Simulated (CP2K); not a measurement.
**CH5InN (SMILES [CH3][In][NH2]): IPEA1-xTB**

Aim: the energy change on altering one bond length of CH5InN at IPEA1-xTB, from 2 runs. 

The results are computed with CP2K 2026.2.

1 further run of the same task is left out (set aside as unsound or not needed).

### Step 1. The structure to begin with

CH5InN: 8 atoms, total charge 0, spin state doublet. SMILES: `[CH3][In][NH2]`. The shape is that of a PBE0-D4/def2-TZVP optimisation. This is one conformer, not always the lowest.

Bond lengths: C1–In2 2.199 Å, In2–N3 2.048 Å, C1–H4 1.090 Å, C1–H5 1.089 Å, C1–H6 1.091 Å, N3–H7 1.009 Å, N3–H8 1.011 Å. Angles: C1–In2–N3 115.0°, In2–C1–H4 108.6°, In2–C1–H5 110.2°, In2–C1–H6 108.0°, In2–N3–H7 120.5°, In2–N3–H8 119.6°, H4–C1–H5 109.6°, H4–C1–H6 110.0°, H5–C1–H6 110.5°, H7–N3–H8 109.4°.

### Step 2. Energy and forces at IPEA1-xTB

File molecule.inp:

```
&FORCE_EVAL
    METHOD QS
    &DFT
        MULTIPLICITY 2
        LSD T
        ! Quickstep
        &QS
            METHOD XTB
            EPS_DEFAULT 1.0E-10
            &XTB
                GFN_TYPE TBLITE
                &TBLITE
                    METHOD IPEA1
                &END TBLITE
                CHECK_ATOMIC_CHARGES F
            &END XTB
        &END QS
        ! isolated system
        &POISSON
            PERIODIC NONE
            POISSON_SOLVER ANALYTIC
        &END POISSON
        &SCF
            SCF_GUESS ATOMIC
            EPS_SCF 1.0E-07
            MAX_SCF 150
            ADDED_MOS 2
            &DIAGONALIZATION
                ALGORITHM STANDARD
            &END DIAGONALIZATION
            &MIXING
                METHOD DIRECT_P_MIXING
                ALPHA 0.4
            &END MIXING
        &END SCF
        &PRINT
            &MOMENTS
                PERIODIC F
                REFERENCE COM
                MAX_MOMENT 1
            &END MOMENTS
            &MO ON
                ENERGIES T
                OCCUPATION_NUMBERS T
                NDIGITS 6
                &EACH
                    QS_SCF 0
                &END EACH
                ADD_LAST NUMERIC
            &END MO
            &HIRSHFELD OFF
            &END HIRSHFELD
        &END PRINT
    &END DFT
    &SUBSYS
        ! box in angstrom
        &CELL
            ABC 20.2 19.8 18.3
            PERIODIC NONE
        &END CELL
        &COORD
            C     -1.125700     0.994100    -0.486700
            In     0.702900     0.642000     0.682400
            N      1.333000    -1.305600     0.738300
            H     -1.969600     1.064200     0.200400
            H     -1.038300     1.920500    -1.052400
            H     -1.263000     0.146800    -1.160900
            H      2.240300    -1.539400     1.113400
            H      1.120500    -1.922400    -0.034600
        &END COORD
        &TOPOLOGY
            &CENTER_COORDINATES
            &END CENTER_COORDINATES
        &END TOPOLOGY
    &END SUBSYS
    ! extra output
    &PRINT
        &FORCES ON
        &END FORCES
    &END PRINT
&END FORCE_EVAL

&GLOBAL
    PROJECT_NAME molecule
    RUN_TYPE ENERGY_FORCE
    PRINT_LEVEL MEDIUM
&END GLOBAL
```

The run is started by

```bash
$ OMP_NUM_THREADS=1 cp2k.psmp molecule.inp > molecule.out
```

Standard output:

```text
CP2K| version string:                                       CP2K version 2026.2
[...]
 GLOBAL| Method name                                                        CP2K
[...]
 GLOBAL| Run type                                                   ENERGY_FORCE
[...]
                             - Atoms:                                          8
[...]
                             - Spherical basis functions:                     29
[...]
 Number of electrons:                                                          9
[...]
  *** SCF run converged in    22 steps ***
[...]
  Fermi energy:                                                -0.31469689420785
[...]
 TB_DIPOLE| Moment [Debye]          0.16341948       0.67422537      -0.24193330
 TB_DIPOLE| Derivative [a.u.]       0.00000000       0.00000000       0.00000000
[...]
 ENERGY| Total FORCE_EVAL ( QS ) energy [hartree]            -10.378679697749899
 FORCES| Atomic forces [hartree/bohr]
 FORCES|   Atom     x               y               z               |f|
 FORCES|      1 -1.30018826E-02  1.39152509E-03 -6.67454850E-03   1.46811066E-02
 FORCES|      2  1.45521016E-02  3.49079493E-02  1.52762157E-02   4.07883727E-02
 FORCES|      3 -7.11061652E-03 -9.50830638E-03  8.12634058E-03   1.43877089E-02
 FORCES|      4 -7.35502951E-03  1.16631756E-03  2.06993865E-03   7.72925622E-03
 FORCES|      5 -3.55271246E-03  4.80983985E-03 -5.19572867E-03   7.92161105E-03
 FORCES|      6 -4.01418220E-04 -5.24012626E-03 -4.38381034E-03   6.84381859E-03
 FORCES|      7  1.39133768E-02 -1.32952788E-02  3.14297279E-03   1.94993531E-02
 FORCES|      8  2.95618093E-03 -1.42319203E-02 -1.23613802E-02   1.90811499E-02
 FORCES| Sum     1.59594560E-16 -7.11236625E-17 -2.25514052E-17
 FORCES| Total atomic force                                       1.76174813E-16
[...]
```

It took 0.22 s on 1 thread of Arm Neoverse V2, shared host.

### Step 3. The distorted shape, same level

File calc.inp:

```
&GLOBAL
    PROJECT_NAME calc
    RUN_TYPE ENERGY_FORCE
    PRINT_LEVEL MEDIUM
&END GLOBAL

&FORCE_EVAL
    METHOD QUICKSTEP
    &DFT
        MULTIPLICITY 2
        UKS T
        &QS
            METHOD XTB
            EPS_DEFAULT 1.0E-10
            &XTB
                GFN_TYPE TBLITE
                &TBLITE
                    METHOD IPEA1
                &END TBLITE
                CHECK_ATOMIC_CHARGES F
            &END XTB
        &END QS
        &POISSON
            PERIODIC NONE
            POISSON_SOLVER ANALYTIC
        &END POISSON
        # self-consistent field
        &SCF
            SCF_GUESS ATOMIC
            EPS_SCF 1.0E-07
            MAX_SCF 150
            ADDED_MOS 2
            &DIAGONALIZATION
                ALGORITHM STANDARD
            &END DIAGONALIZATION
            &MIXING
                METHOD DIRECT_P_MIXING
                ALPHA 0.4
            &END MIXING
        &END SCF
        # extra output
        &PRINT
            &MOMENTS
                PERIODIC F
                REFERENCE COM
                MAX_MOMENT 1
            &END MOMENTS
            &MO ON
                ENERGIES T
                OCCUPATION_NUMBERS T
                NDIGITS 6
                &EACH
                    QS_SCF 0
                &END EACH
                ADD_LAST NUMERIC
            &END MO
            &HIRSHFELD OFF
            &END HIRSHFELD
        &END PRINT
    &END DFT
    # structure
    &SUBSYS
        &CELL
            ABC 20.2 19.8 18.3
            PERIODIC NONE
        &END CELL
        &COORD
            C     -1.146946     0.932433    -0.563974
            In     0.681654     0.580333     0.605126
            N      1.311754    -1.367267     0.661026
            H     -1.990846     1.002533     0.123126
            H     -1.059546     1.858833    -1.129674
            H     -1.284246     0.085133    -1.238174
            H      2.219054    -1.601067     1.036126
            H      1.120500    -1.922400    -0.034600
        &END COORD
        &TOPOLOGY
            &CENTER_COORDINATES
            &END CENTER_COORDINATES
        &END TOPOLOGY
    &END SUBSYS
    # extra output
    &PRINT
        &FORCES ON
        &END FORCES
    &END PRINT
&END FORCE_EVAL
```

The run is started by

```bash
$ OMP_NUM_THREADS=1 cp2k.psmp -i calc.inp -o calc.out
```

Standard output:

```text
CP2K| version string:                                       CP2K version 2026.2
[...]
 GLOBAL| Method name                                                        CP2K
[...]
 GLOBAL| Run type                                                   ENERGY_FORCE
[...]
                             - Atoms:                                          8
[...]
                             - Spherical basis functions:                     29
[...]
 Number of electrons:                                                          9
[...]
  *** SCF run converged in    22 steps ***
[...]
  Fermi energy:                                                -0.31400058854838
[...]
 TB_DIPOLE| Moment [Debye]          0.18059757       0.70678723      -0.20082894
 TB_DIPOLE| Derivative [a.u.]       0.00000000       0.00000000       0.00000000
[...]
 ENERGY| Total FORCE_EVAL ( QS ) energy [hartree]            -10.362149253149303
 FORCES| Atomic forces [hartree/bohr]
 FORCES|   Atom     x               y               z               |f|
 FORCES|      1 -1.27406267E-02  1.31465919E-03 -6.53748449E-03   1.43802156E-02
 FORCES|      2  1.45481647E-02  3.63706075E-02  1.58662156E-02   4.22635420E-02
 FORCES|      3  2.66064326E-02  8.22809583E-02  1.24278304E-01   1.51403947E-01
 FORCES|      4 -7.50477974E-03  1.18030036E-03  2.04163489E-03   7.86658128E-03
 FORCES|      5 -3.69460207E-03  4.88098274E-03 -5.31417137E-03   8.10644770E-03
 FORCES|      6 -4.66064045E-04 -5.28744206E-03 -4.44021457E-03   6.92024311E-03
 FORCES|      7  1.50070161E-02 -1.13085139E-02  5.92710637E-03   1.97033908E-02
 FORCES|      8 -3.17555408E-02 -1.09431552E-01 -1.31821391E-01   1.74242813E-01
 FORCES| Sum     1.38777878E-17  8.32667268E-17 -8.32667268E-17
 FORCES| Total atomic force                                       1.18571871E-16
[...]
```

Wall time 0.22 s (1 thread of Arm Neoverse V2, shared host).

### Step 4. Outcome

At IPEA1-xTB:

| quantity | value |
| --- | --- |
| first shape: total energy | -10.37868 Eh |
| first shape: dipole moment (from atomic charges alone) | 0.73 D |
| first shape: HOMO energy (highest over α and β) | -8.74 eV |
| first shape: LUMO energy (lowest over α and β) | -8.39 eV |
| first shape: largest force on an atom | 2.097 eV/Å |
| distorted shape: total energy | -10.36215 Eh |
| distorted shape: dipole moment (from atomic charges alone) | 0.76 D |
| distorted shape: HOMO energy (highest over α and β) | -8.72 eV |
| distorted shape: LUMO energy (lowest over α and β) | -8.37 eV |
| distorted shape: largest force on an atom | 8.960 eV/Å |
| energy change with the N3–H8 bond shortened from 1.011 to 0.910 Å | 0.450 eV |

What this shows: With the N3–H8 bond shortened from 1.011 to 0.910 Å the energy rises by 0.45 eV (43.4 kJ/mol). The first shape isn't relaxed at this level, so the change isn't measured from a minimum. The largest force (first shape) is 2.10 eV/Å: the shape isn't a stationary point for this species at this level. The dipole (first shape) comes from point charges on the atoms alone, without atomic dipoles, so it is partial. The dipole (distorted shape) comes from point charges on the atoms alone, without atomic dipoles, so it is partial.
